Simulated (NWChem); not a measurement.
System meant: C$_{3}$H$_{6}$ClF; SMILES CC(C)(F)Cl

Here is an NWChem input.

```
start job
memory heap 200 mb stack 900 mb global 1100 mb
geometry units angstroms noautoz
  C      0.648956     0.836836     1.282612
  C     -0.005268     0.356965     0.000000
  C      0.648956     0.836836    -1.282612
  F     -1.318581     0.769176     0.000000
  Cl    -0.033868    -1.484080     0.000000
  H      0.097806     0.461294     2.148012
  H      1.685704     0.496958     1.343300
  H      0.630534     1.932485     1.300072
  H      0.097806     0.461294    -2.148012
  H      1.685704     0.496958    -1.343300
  H      0.630534     1.932485    -1.300072
end
basis spherical
  * library def2-svp
end
dft
  odft
  mult 2
  xc xpbe96 cpbe96
  iterations 150
  mulliken
end
task dft energy
```

End of the output:

```
                                 NWChem DFT Module
                                 -----------------

 Summary of "ao basis" -> "ao basis" (spherical)
 ------------------------------------------------------------------------------
       Tag                 Description            Shells   Functions and Types
 ---------------- ------------------------------  ------  ---------------------
 C                          def2-svp                 6       14   3s2p1d
 F                          def2-svp                 6       14   3s2p1d
 Cl                         def2-svp                 8       18   4s3p1d
 H                          def2-svp                 3        5   2s1p

 Summary of "ao basis" -> "ao basis" (spherical)
 ------------------------------------------------------------------------------
       Tag                 Description            Shells   Functions and Types
 ---------------- ------------------------------  ------  ---------------------
 C                          def2-svp                 6       14   3s2p1d
 F                          def2-svp                 6       14   3s2p1d
 Cl                         def2-svp                 8       18   4s3p1d
 H                          def2-svp                 3        5   2s1p

      Symmetry analysis of basis
      --------------------------

        a'         62
        a"         42

  number of electrons :                   50
  multiplicity        :                    2
 ------------------------------------------------------------------------
  no. of electrons and multiplicity not compatible                  50
 ------------------------------------------------------------------------
 ------------------------------------------------------------------------
  current input line :
    26: task dft energy
 ------------------------------------------------------------------------
 ------------------------------------------------------------------------
 There is an error in the input file
 ------------------------------------------------------------------------
 For more information see the NWChem manual at https://nwchemgit.github.io

0: no. of electrons and multiplicity not compatible:Received an Error in Communication
```

Problem. Can this run be used? If not, why, and what is the fix?

Solution. The input was rejected before any calculation. Cause: the multiplicity doesn't fit the number of electrons (an even count wants an odd multiplicity, and the reverse). This input runs:
```
start job
memory heap 200 mb stack 900 mb global 1100 mb
geometry units angstroms noautoz
  C      0.648956     0.836836     1.282612
  C     -0.005268     0.356965     0.000000
  C      0.648956     0.836836    -1.282612
  F     -1.318581     0.769176     0.000000
  Cl    -0.033868    -1.484080     0.000000
  H      0.097806     0.461294     2.148012
  H      1.685704     0.496958     1.343300
  H      0.630534     1.932485     1.300072
  H      0.097806     0.461294    -2.148012
  H      1.685704     0.496958    -1.343300
  H      0.630534     1.932485    -1.300072
end
basis spherical
  C library def2-svp
  F library def2-svp
  Cl library def2-svp
  H library def2-svp
end
dft
  xc xpbe96 cpbe96
  iterations 150
  mulliken
end
task dft energy
```
It converges to -677.22505 Ha (PBE/def2-SVP).
